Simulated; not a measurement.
# Al3InAs4: further runs on a relaxed guess

Aim: for this structure of Al3InAs4, see how the gap depends on the level of theory.

Computed with an electronic-structure code (DFT PBE, scalar-relativistic, plane waves, PAW, unless a step names another level, unless a step's input says otherwise).

1 further run of the same task is left out (set aside as unsound or not needed). Runs told in other sessions of the task aren't counted.

### 1 The system as given

The structure is orthorhombic, space group Pmm2 (No. 25). Conventional cell: a = 4.124 Å, b = 8.255 Å, c = 5.837 Å, α = 90.00°, β = 90.00°, γ = 90.00°. Around Al (site symmetry m) lie 4 As at 2.48 to 2.50 Å. Around Al (site symmetry mm2) lie 4 As at 2.47 to 2.50 Å. In (site symmetry mm2) has 4 As at 2.64 to 2.65 Å in its first shell of neighbours. Around As (site symmetry m) lie 3 Al at 2.47 to 2.49 Å and 1 In at 2.65 Å. As (site symmetry mm2) has 2 Al at 2.48 Å and 2 In at 2.64 Å in its first shell of neighbours. As (site symmetry mm2) has 4 Al at 2.50 Å in its first shell of neighbours.

Structure file:

```xyz
8
Lattice="4.1236 0.0000 0.0000 0.0000 8.2546 0.0000 0.0000 0.0000 5.8374" Properties=species:S:1:pos:R:3 pbc="T T T"
Al    0.0000    6.1264    0.0005
Al    0.0000    2.1282    0.0005
Al    2.0618    4.1273    2.9246
In    2.0618    0.0000    2.9200
As    2.0618    6.0791    4.4409
As    0.0000    0.0000    1.2784
As    2.0618    2.1755    4.4409
As    0.0000    4.1273    1.5061
```

It is the end of an earlier relaxation with the same method, from a generated guess; it is a trial structure. At a tolerance of 0.02 Å it has space group Pmm2 (No. 25); it has 24.84 Å³/atom, an uncorrected energy of -0.42 eV/atom over the elements and, on its mesh, gap 1.03 eV.

### 2 Level of theory: r2SCAN

input.yaml reads:

```yaml
crystal:
  lattice:
    - [4.1236129, 0.0, 0.0]
    - [0.0, 8.2545528, 0.0]
    - [0.0, 0.0, 5.8373508]
  atoms:
    - { symbol: Al, position: [0.0, 0.742184, 8.7e-05] }
    - { symbol: Al, position: [0.0, 0.257816, 8.7e-05] }
    - { symbol: Al, position: [0.5, 0.5, 0.50101] }
    - { symbol: In, position: [0.5, 0.0, 0.500233] }
    - { symbol: As, position: [0.5, 0.73645, 0.760778] }
    - { symbol: As, position: [0.0, 0.0, 0.219011] }
    - { symbol: As, position: [0.5, 0.26355, 0.760778] }
    - { symbol: As, position: [0.0, 0.5, 0.258015] }
basis:
  ecutwfc: 500
kpoints:
  mp_grid: { grid: [8, 4, 6] }
  band_path:
    path:
      - [[0.0, 0.0, 0.0], [0.5, 0.0, 0.0], [0.5, 0.5, 0.0], [0.0, 0.5, 0.0], [0.0, 0.0, 0.0], [0.0, 0.0, 0.5], [0.5, 0.0, 0.5], [0.5, 0.5, 0.5], [0.0, 0.5, 0.5], [0.0, 0.0, 0.5]]
      - [[0.5, 0.0, 0.0], [0.5, 0.0, 0.5]]
      - [[0.0, 0.5, 0.0], [0.0, 0.5, 0.5]]
      - [[0.5, 0.5, 0.0], [0.5, 0.5, 0.5]]
    npoints: 14
hamiltonian:
  xc: r2scan
scf:
  occupations: { method: gaussian, width: 0.02 }
  n_extra_bands: 20
output:
  forces: true
  stress: true
  eigenvalues: true
  populations: true
  dos: { projected: true, de: 0.02, nscf_kmesh: { grid: [12, 6, 9] } }
  bader: true
  write_density: true
  write_potential: true
  elf: true
  volumetric_format: npy
```

Command:

```
dft run input.yaml --threads 4 --pin off --max-ram 8192MiB --backend cpu --events-out ev --progress --plain --runs-dir out
```

The program printed:

```text
Warning: RAYON_NUM_THREADS=4 ignored (pool sized by the plan → 4); use --threads N
scf.n_extra_bands = 20 over 41 filled bands (N_el = 82.0): the run solves 61 bands
Engine: dft, aarch64-unknown-linux-gnu
Pseudopotentials: kind: paw
Pseudopotential: Al, paw, valence charge 3, recommended cutoff 500 eV (meta_gga), Al.paw
Pseudopotential: In, paw, valence charge 13, recommended cutoff 500 eV (meta_gga), In.paw
Pseudopotential: As, paw, valence charge 15, recommended cutoff 500 eV (meta_gga), As.paw
Functional definition: r2SCAN
  parameter k0 = 0.174
  parameter k1 = 0.065
  parameter a1 = 4.9479
  exchange = r2scan_x(k0 = k0, k1 = k1, a1 = a1)
  correlation = r2scan_c
Crystal: 8 atoms, lattice volume = 198.695 Å³
Basis set: ecut = 500 eV, 5037 PW (Γ), exchange–correlation on 128×256×180 points (64 copies of the dense FFT grid, shifted against one another)
Bands: 61, of which v1, the nominal top of the filled ones, is band 41 counted from 1 (40 counted from 0)
Symmetry: 4 space group operations
Space group: Pmm2 (ITA 25), of the structure as read, at distance tolerance 5.8e-5 Å
k-points: 60 of 192 (time reversal used)
Non-local potential: Al, projectors of the file, l = 0: 2, l = 1: 2, l = 2: 1
Non-local potential: In, projectors of the file, l = 0: 2, l = 1: 2, l = 2: 2, l = 3: 2
Non-local potential: As, projectors of the file, l = 0: 2, l = 1: 2, l = 2: 3, l = 3: 1
PAW form: soft (Blöchl's): semilocal exchange-correlation on the pseudo side does not see the compensation charge
PAW frozen core: Al, regenerated for the run's functional (the file was generated under x = pbe(κ = 0.804, μ = 0.2195149727645171), c = pbe(β = 0.06672455060314922))
PAW frozen core: In, regenerated for the run's functional (the file was generated under x = pbe(κ = 0.804, μ = 0.2195149727645171), c = pbe(β = 0.06672455060314922))
PAW frozen core: As, regenerated for the run's functional (the file was generated under x = pbe(κ = 0.804, μ = 0.2195149727645171), c = pbe(β = 0.06672455060314922))
PAW one-centre angular grid: Al, 302 points (default); XC on 160 Gauss nodes
PAW one-centre angular grid: In, 590 points (default); XC on 289 of its mesh's 2783 points in the sphere
PAW one-centre angular grid: As, 590 points (default); XC on 160 Gauss nodes
Initial density: superposition of atomic densities (neutral atoms: chi_scale 0, normalization atom), corrected by the library's trained network
Initial wavefunctions: pseudopotential atomic-orbital guess
Functional: x = r2scan, c = r2scan; τ floored in thin density (d = 2e-4 eV/Å³)
SCF iter   1: F=—  HF=-26695.749627 eV  |F-HF|=—  |Δ(HF+E_count)|=         —  Δρ=4.18e-3  dr2=4.75e-2  dr2_τ=3.06e-2  ethr=1.77e-3  ⟨swp⟩=6.0  Hψ=15583  notcnv=0  defer=288
preconditioner: auto → Resta (q_TF=auto, 2.354 Å⁻¹)  ε∞=2.6  [insulator: Δε(μ)=1.549 eV  Ē_g=13.326 eV  σ=0.020 eV  W_gap=1.00  n_scr=44 (ndim 8)  ℏωp=17.1 eV  f_vac=0.026  D(μ)=0.00/eV (n_scr^D=0)  ε∞_Penn≈2.6]
SCF iter   2: F=—  HF=-26695.808396 eV  |F-HF|=—  |Δ(HF+E_count)|=   5.88e-2  Δρ=2.07e-3  dr2=1.11e-2  dr2_τ=1.34e-4  ethr=5.79e-5  ⟨swp⟩=2.9  Hψ=7325  notcnv=0  defer=850
SCF iter   3: F=—  HF=-26695.806743 eV  |F-HF|=—  |Δ(HF+E_count)|=   1.65e-3  Δρ=8.77e-4  dr2=1.97e-3  dr2_τ=2.48e-5  ethr=1.36e-5  ⟨swp⟩=2.5  Hψ=4663  notcnv=0  defer=850
SCF iter   4: F=—  HF=-26695.806624 eV  |F-HF|=—  |Δ(HF+E_count)|=   1.19e-4  Δρ=2.13e-4  dr2=8.80e-5  dr2_τ=1.72e-6  ethr=2.41e-6  ⟨swp⟩=2.0  Hψ=4082  notcnv=0  defer=850
SCF iter   5: F=—  HF=-26695.806675 eV  |F-HF|=—  |Δ(HF+E_count)|=   5.11e-5  Δρ=6.20e-5  dr2=1.13e-5  dr2_τ=1.84e-7  ethr=1.07e-7  ⟨swp⟩=2.0  Hψ=4730  notcnv=0  defer=850
SCF iter   6: F=—  HF=-26695.806677 eV  |F-HF|=—  |Δ(HF+E_count)|=   2.46e-6  Δρ=1.26e-5  dr2=3.73e-7  dr2_τ=8.39e-9  ethr=1.38e-8  ⟨swp⟩=2.0  Hψ=4730  notcnv=0  defer=850
SCF iter   7: F=-26695.806678 eV  HF=-26695.806678 eV  |F-HF|=1.94e-8  |Δ(HF+E_count)|=   2.65e-7  Δρ=3.61e-6  dr2=3.70e-8  dr2_τ=1.52e-9  ethr=1.22e-10  ⟨swp⟩=16.4  Hψ=29476  notcnv=0
SCF 1 converged in 7 iterations: F = -26695.806678 eV  dr2 = 3.70e-8
NSCF: frozen V_eff on 172 k-points
NSCF: frozen V_eff on 140 k-points
SCF converged after 7 iterations
Free energy (F): -26695.806678 eV
Harris-Foulkes:  -26695.806678 eV  (|F-HF|=1.94e-8)
Internal energy: -26695.806678 eV  (E = F + TS)
E sigma→0 (E₀):  -26695.806678 eV
Fermi energy:    7.026694 eV
--- Per-component energies (eV) ---
  E_band       = -1197.301819
  E_kinetic    = 723.152583
  E_local      = -9955.288001  (includes V_loc(G=0)·N_el)
  E_nonlocal   = -2283.036861
  E_hartree    = 5135.788356
  E_xc         = -606.747224
  E_vxc        = -535.311730  (∫ρ·V_xc dr)
  E_paw        = -12996.799320  (= ΣΔE_a)
  E_vpaw       = 553.242383  (= ΣTr[D̂ρ^β])
  E_aug_tail   = -0.000019  (compensation charges beyond the density's cutoff)
  E_vtau       = 28.362255  (kinetic-family band-sum trace: ∫τ·v_τ [+ j·A + Jᵃ·Aᵃ] dr)
  E_ewald      = -6707.831782
  E_core_change = -5.044409  (= ΣΔE_core)
  E_smearing   = -0.000000  (= −TS)
  E_closure    = -0.000000  (closes the sum)
  Σ components = -26695.806678   (vs F -26695.806678, Δ=0.00e0)
--- Forces (eV/Å), atoms counted from 1 ---
  atom   1  Al     0.00000000     0.01802073     0.00220775
  atom   2  Al     0.00000000    -0.01802073     0.00220775
  atom   3  Al     0.00000000     0.00000000     0.02068499
  atom   4  In     0.00000000     0.00000000    -0.02521013
  atom   5  As     0.00000000     0.01725218    -0.02327301
  atom   6  As     0.00000000     0.00000000     0.05884701
  atom   7  As     0.00000000    -0.01725218    -0.02327301
  atom   8  As     0.00000000     0.00000000    -0.01221289
  max |Σ_I F_I| component: 2.15e-5 eV/Å
--- Stress (GPa, compression-positive) ---
       -1.947353       0.000000       0.000000
        0.000000      -1.919580       0.000000
        0.000000       0.000000      -1.933416
  P = ⅓ Tr σ = -1.9334 GPa (-19.334 kbar)
--- Band table (eV; the first three rows and the last of 60) ---
  k-point 0: bands = ["-28.9983", "-28.9978", "-28.9894", "-28.9884", "-28.9881", "-28.9877", "-28.9874", "-28.9846", "-28.9833", "-28.9799", "-28.9783", "-28.9772", "-28.9737", "-28.9689", "-28.9688", "-28.9670", "-28.9669", "-28.9655", "-28.9598", "-28.9570", "-8.4445", "-8.3882", "-8.3410", "-8.2655", "-8.2612", "-5.9434", "-4.6356", "-4.5894", "-4.0076", "0.6436", "1.4926", "1.5521", "3.2692", "3.3948", "3.8909", "3.9796", "5.0317", "5.3346", "6.0538", "6.1575", "6.2400", "7.8130", "8.0078", "8.6719", "9.5299", "9.9615", "10.6706", "10.6940", "10.7461", "11.9821", "12.1654", "12.1820", "12.4829", "12.4927", "12.7319", "14.2495", "14.4003", "15.1970", "15.6469", "15.8303", "16.5808"]
  k-point 1: bands = ["-28.9983", "-28.9978", "-28.9894", "-28.9884", "-28.9882", "-28.9877", "-28.9874", "-28.9846", "-28.9833", "-28.9799", "-28.9783", "-28.9772", "-28.9737", "-28.9689", "-28.9688", "-28.9670", "-28.9669", "-28.9655", "-28.9598", "-28.9570", "-8.4456", "-8.3893", "-8.3412", "-8.2648", "-8.2612", "-5.8518", "-4.6208", "-4.5701", "-4.2046", "0.9340", "1.1749", "1.2436", "3.7934", "3.8100", "3.9862", "4.1388", "5.0431", "5.2896", "5.3163", "5.9189", "6.0473", "8.0454", "8.6479", "8.8366", "9.4008", "9.6820", "10.4596", "11.0212", "11.0419", "11.2773", "11.4538", "11.8389", "11.9947", "13.5948", "13.7651", "14.7011", "14.9986", "15.0081", "15.7601", "15.8310", "15.9449"]
  k-point 2: bands = ["-28.9983", "-28.9978", "-28.9894", "-28.9883", "-28.9882", "-28.9877", "-28.9875", "-28.9846", "-28.9833", "-28.9799", "-28.9783", "-28.9772", "-28.9737", "-28.9689", "-28.9688", "-28.9670", "-28.9669", "-28.9655", "-28.9598", "-28.9570", "-8.4478", "-8.3915", "-8.3416", "-8.2633", "-8.2612", "-5.5858", "-4.6939", "-4.5523", "-4.5304", "0.6829", "0.8162", "1.7651", "4.0201", "4.2602", "4.2655", "4.8006", "4.8095", "5.0664", "5.1334", "5.4063", "5.7661", "8.3199", "8.7406", "8.8329", "9.3230", "9.7266", "9.9105", "10.9303", "11.3783", "11.3933", "11.4501", "11.9971", "12.0057", "13.5222", "14.2625", "14.4234", "14.5304", "14.5751", "15.1400", "15.9484", "16.4007"]
  k-point 59: bands = ["-28.9978", "-28.9976", "-28.9885", "-28.9884", "-28.9883", "-28.9880", "-28.9876", "-28.9843", "-28.9835", "-28.9801", "-28.9785", "-28.9770", "-28.9728", "-28.9681", "-28.9680", "-28.9675", "-28.9672", "-28.9653", "-28.9597", "-28.9573", "-8.4686", "-8.3836", "-8.3513", "-8.2836", "-8.2427", "-4.4092", "-4.3588", "-4.2590", "-4.0920", "0.7183", "0.8150", "0.8566", "1.0322", "3.4074", "3.4086", "3.5332", "3.5755", "4.5774", "4.6105", "4.6250", "4.6864", "9.6495", "9.9070", "9.9346", "10.1478", "10.6035", "10.6496", "10.6558", "10.9121", "12.5844", "12.8414", "12.8702", "13.2843", "13.9674", "14.0422", "14.3001", "14.3175", "14.7262", "14.7439", "15.0528", "15.1799"]
--- Löwdin populations: 8 sites ---
  site symbol       q [e]
     0     Al      2.5473
     1     Al      2.5473
     2     Al      2.5530
     3     In     12.6505
     4     As     15.3725
     5     As     15.3569
     6     As     15.3725
     7     As     15.3952
  spilling = 0.002498 (of n_electrons = 82.000000)
--- Bader charges: 8 sites ---
  site symbol  charge [e]  shift [e]
     0     Al      2.0452     0.0012
     1     Al      2.0452     0.0012
     2     Al      2.0486     0.0013
     3     In      0.8386     0.0023
     4     As     -1.7457     0.0003
     5     As     -1.4529     0.0006
     6     As     -1.7457     0.0003
     7     As     -2.0333     0.0015
  estimated error of the sums over rays = 4.7e-4 e
```

Run time: 3.4 min. Hardware: 4 threads of Arm Neoverse V1, shared host; peak memory 2.1 GiB.

Per atom:

```
atom  Löwdin electrons  Bader charge (e)  Bader volume (Å³)
 Al1              2.55             +2.05                8.0
 Al2              2.55             +2.05                8.0
 Al3              2.55             +2.05                7.9
 In4             12.65             +0.84               23.1
 As5             15.37             -1.75               37.8
 As6             15.36             -1.45               35.8
 As7             15.37             -1.75               37.8
 As8             15.40             -2.03               40.3
```

The Löwdin counts miss 0.20 of the 82 electrons, which the atomic orbitals do not span, so they are no charges.

From bands.tsv, the levels nearest the gap at the path's corners, in eV from the valence-band top:

```
point  band 38  band 39  band 40  band 41  band 42  band 43  band 44  band 45
    Γ    -0.90    -0.19    -0.08     0.00     1.57     1.77     2.43     3.29
    X    -2.20    -2.15    -1.23    -0.81     1.77     1.79     2.05     2.80
    S    -2.29    -2.16    -2.07    -1.82     2.89     2.99     3.00     3.17
    Y    -1.19    -1.10    -0.51     0.00     2.22     2.75     3.16     3.17
    Γ    -0.90    -0.19    -0.08     0.00     1.57     1.77     2.43     3.29
    Z    -1.16    -0.93    -0.91    -0.54     1.85     2.17     2.62     2.92
    U    -1.17    -0.99    -0.93    -0.74     1.87     2.11     4.55     4.58
    R    -1.66    -1.63    -1.62    -1.55     3.41     3.67     3.69     3.91
    T    -1.39    -1.36    -1.12    -0.63     2.90     2.90     3.01     3.12
    Z    -1.16    -0.93    -0.91    -0.54     1.85     2.17     2.62     2.92
    X    -2.20    -2.15    -1.23    -0.81     1.77     1.79     2.05     2.80
    U    -1.17    -0.99    -0.93    -0.74     1.87     2.11     4.55     4.58
    Y    -1.19    -1.10    -0.51     0.00     2.22     2.75     3.16     3.17
    T    -1.39    -1.36    -1.12    -0.63     2.90     2.90     3.01     3.12
    S    -2.29    -2.16    -2.07    -1.82     2.89     2.99     3.00     3.17
    R    -1.66    -1.63    -1.62    -1.55     3.41     3.67     3.69     3.91
```

Highest filled and lowest empty level along the path:

```
distance (1/Å)  highest filled (eV)  lowest empty (eV)
          0.00                 0.00               1.57
          0.22                -0.14               2.08
          0.44                -0.34               2.46
          0.65                -0.70               1.89
          0.82                -0.86               1.79
          0.93                -1.19               2.00
          1.03                -1.59               2.39
          1.14                -1.82               2.89
          1.36                -1.54               2.54
          1.58                -1.10               2.88
          1.80                -0.22               2.53
          1.96                 0.00               2.20
          2.07                 0.00               2.07
          2.18                 0.00               1.87
          2.28                 0.00               1.57
          2.44                -0.15               1.77
          2.59                -0.41               2.01
          2.75                -0.53               1.94
          2.93                -0.79               2.10
          3.15                -1.02               2.76
          3.37                -0.84               2.29
          3.58                -0.74               1.87
          3.69                -0.96               2.17
          3.80                -1.15               2.75
          3.91                -1.43               3.28
          4.07                -1.45               3.32
          4.29                -0.92               3.11
          4.51                -0.65               3.13
          4.73                -0.63               2.90
          4.84                -0.61               2.55
          4.94                -0.57               2.15
          5.05                -0.54               1.89
          5.15                -0.81               1.79
          5.30                -0.80               2.31
          5.45                -0.76               2.41
          5.61                -0.74               1.90
          5.72                -0.03               2.25
          5.88                -0.20               2.43
          6.03                -0.47               2.43
          6.18                -0.63               2.90
          6.30                -1.72               2.63
          6.45                -1.54               2.53
          6.61                -1.53               3.04
```

Counts of states by energy window (eV from the valence-band top), total and by projection:

```
from  to  total  Al 3s  Al 3p  In 5p  As 4s  As 4p
  -5  -4   2.18   0.48   0.16   0.04   0.17   1.18
  -4  -3   2.59   0.17   0.55   0.13   0.10   1.56
  -3  -2   5.75   0.17   1.35   0.32   0.10   3.69
  -2  -1   6.33   0.09   1.13   0.44   0.05   4.52
  -1   0   2.68   0.02   0.24   0.22   0.01   2.14
   0   1   0.00   0.00   0.00   0.00   0.00   0.00
   1   2   0.07   0.00   0.03   0.01   0.01   0.00
   2   3   3.60   0.45   1.03   0.26   0.47   0.62
   3   4   5.28   0.93   1.37   0.49   0.49   1.10
   4   5   5.34   0.49   1.92   0.66   0.26   1.01
   5   6   5.92   0.33   2.05   0.87   0.16   1.12
   6   7   4.85   0.30   1.52   0.55   0.15   0.95
```

A further 62 or so states lie below the table's range.

Density in a lattice plane of the grid's cell (edges 8.25 and 5.84 Å, at 0.500 of the third edge), which holds Al and In and As.

Values in e/Å³, 8 rows by 12 columns:
```
 0.03  0.07  0.38  1.99  0.65  0.13  0.04  0.13  0.65  1.99  0.38  0.07
 0.11  0.19  0.91 24.92  3.27  0.29  0.11  0.29  3.27 24.92  0.91  0.19
 1.87  0.57  0.47  0.99  0.64  0.35  0.15  0.35  0.64  0.99  0.47  0.57
12.61  2.32  0.18  0.13  0.17  0.15  0.06  0.15  0.17  0.13  0.18  2.32
 1.84  0.49  0.07  0.03  0.05  0.12  0.15  0.12  0.05  0.03  0.07  0.49
 0.13  0.08  0.03  0.01  0.02  0.06  0.10  0.06  0.02  0.01  0.03  0.08
 0.04  0.03  0.03  0.03  0.03  0.03  0.03  0.03  0.03  0.03  0.03  0.03
 0.02  0.03  0.09  0.17  0.12  0.04  0.02  0.04  0.12  0.17  0.09  0.03
```
Columns run along the first of these edges and rows up along the second, over one cell in 12 and 8 even steps from the bottom left corner. Atoms in the plane (fractional): Al at (0.50, 0.50), In at (0.00, 0.50), As at (0.74, 0.76), As at (0.26, 0.76).

ELF in the same plane.

Ten even steps from '0' (0.00) to '9' (0.90):
```
001467776530003567776410
013666556651015665566631
125763125774147752136752
225874226886368862247852
222687668997379986678622
012267789981018998776221
002235567730103776553220
012221123310001332112221
222210001233333210001222
222100000123332100000122
111000000001110000000011
000000000000000000000000
000001221000000012210000
000135665200000256653100
```
Columns run along the first of these edges and rows up along the second, over one cell in 24 and 14 even steps from the bottom left corner. Atoms in the plane (fractional): Al at (0.50, 0.50), In at (0.00, 0.50), As at (0.74, 0.76), As at (0.26, 0.76).

Both are smooth fields of the valence electrons: close to the nuclei they are not physical.

The highest ELF values outside the cores: 0.93 on the Al–As line, 1.1 Å from Al; 0.76 on the As–In line, 1.1 Å from As.

[end of part 1 of 2]
